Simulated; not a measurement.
# SiN₂H₈ (built from SMILES N[SiH2]N.[H][H]): search for a transition state

Is there a first-order saddle for this four-centre ligand exchange, which should form Si1–H7, N2–H6 and break Si1–N2, H6–H7, and which two structures does it connect?

Computed with an electronic-structure code, Gaussian basis. Level: PBE0-D4, def2-SVP first, then def2-TZVP.

31 further runs of the same task are left out: 31 set aside as unsound or not needed.

### Step 1. The starting structure

The guess: 11 atoms, charge 0, spin multiplicity 1.

Atoms are counted from 1 here; the program's logs count them from 0.

Bond lengths: Si1–H3 1.479 Å, Si1–H4 1.460 Å, Si1–N5 1.716 Å, N2–H8 1.011 Å, N2–H9 1.011 Å, N5–H10 1.007 Å, N5–H11 1.007 Å. Angles: H3–Si1–H4 103.2°, H3–Si1–N5 99.8°, H4–Si1–N5 127.8°, H8–N2–H9 107.9°, Si1–N5–H10 120.4°, Si1–N5–H11 118.4°, H10–N5–H11 110.3°.

Geometry (Å):

```xyz
11

Si   -0.3438   -0.6031    0.2671
N     1.4376    0.0615   -0.6726
H    -0.7266   -1.5307   -0.8197
H    -0.1702   -1.4883    1.4155
N    -1.5361    0.6116    0.0467
H     1.3166    0.7121    0.4998
H     0.6558    0.6647    1.2264
H     2.1463   -0.6477   -0.8061
H     1.3003    0.5335   -1.5565
H    -1.6492    1.3446    0.7283
H    -2.4306    0.3419   -0.3289
```

Distances that are to change: Si1–H7 1.88 Å, N2–H6 1.35 Å, Si1–N2 2.12 Å, H6–H7 0.98 Å.

### Step 2. Relaxing the guess with the reacting distances held

hold/in.yaml

```yaml
crystal:
  periodic: [false, false, false]
  atoms:
    - {symbol: Si, position_ang: [-0.343800, -0.603100, 0.267100]}
    - {symbol: N, position_ang: [1.437600, 0.061500, -0.672600]}
    - {symbol: H, position_ang: [-0.726600, -1.530700, -0.819700]}
    - {symbol: H, position_ang: [-0.170200, -1.488300, 1.415500]}
    - {symbol: N, position_ang: [-1.536100, 0.611600, 0.046700]}
    - {symbol: H, position_ang: [1.316600, 0.712100, 0.499800]}
    - {symbol: H, position_ang: [0.655800, 0.664700, 1.226400]}
    - {symbol: H, position_ang: [2.146300, -0.647700, -0.806100]}
    - {symbol: H, position_ang: [1.300300, 0.533500, -1.556500]}
    - {symbol: H, position_ang: [-1.649200, 1.344600, 0.728300]}
    - {symbol: H, position_ang: [-2.430600, 0.341900, -0.328900]}
basis:
  gaussian: {orbitals: def2-SVP}
hamiltonian: {xc: pbe0, dispersion: d4}
relax: {f_tol: 0.08, max_steps: 120, escape_saddle: false, constraints: [{distance: [0, 6]}, {distance: [1, 5]}, {distance: [0, 1]}, {distance: [5, 6]}]}
```

No record of the launch command was kept for these runs.

The runs that follow: Saddle search in the small basis; Saddle search in triple zeta; Checking the order of the point; Relaxing after a step of 0.30 Å one way along the mode; Relaxing after a step of 0.30 Å the other way along the mode.

Before running it: what results should come out? Wanted: imaginary mode; barrier from the start side; barrier from the end side; energy of the step; pairs that change; zero-point energy at the saddle.

**Answer**, as computed:

| quantity | value |
| --- | --- |
| imaginary mode | 1329i cm⁻¹ |
| barrier from the start side | 173.6 kJ/mol |
| barrier from the end side | 140.7 kJ/mol |
| energy of the step | +32.8 kJ/mol |
| pairs that change | Si1–H7 formed, N2–H6 formed, Si1–N2 broken, H6–H7 broken |
| zero-point energy at the saddle | 2.303 eV |

In words: The point has a single imaginary mode (1329i cm⁻¹), as a transition state must. Going downhill both ways gives the intended start and end. At PBE0-D4/def2-TZVP the electronic barrier is 173.6 kJ/mol, about 70 kT at 298 K, and the step runs 32.8 kJ/mol uphill. The barrier is thin enough for tunnelling; the leading (Wigner) term alone is a factor of 2.7 at 298 K. A step off the saddle overshot and began above it in energy, so the link to its end is likely but not proven. Lower complexes than these ends may exist.

Run times: 135 of the runs behind this (inputs of 2 to 11 atoms) needed 0.05 to 56 s of wall time each (median 1.3 s), on 4 threads (processor not recorded). For example: PBE0-D4/def2-TZVP relaxation (4 runs, 2 to 9 atoms), 0.15 to 7 s each; PBE0-D4/def2-SVP (11 atoms), 7 s; PBE0-D4/def2-TZVP (2 runs, 11 atoms), 26 to 27 s each; PBE0-D4/def2-TZVP vibrational analysis (7 runs, 2 to 11 atoms), 0.2 to 56 s each. This isn't a like-for-like benchmark. The program was a development build.
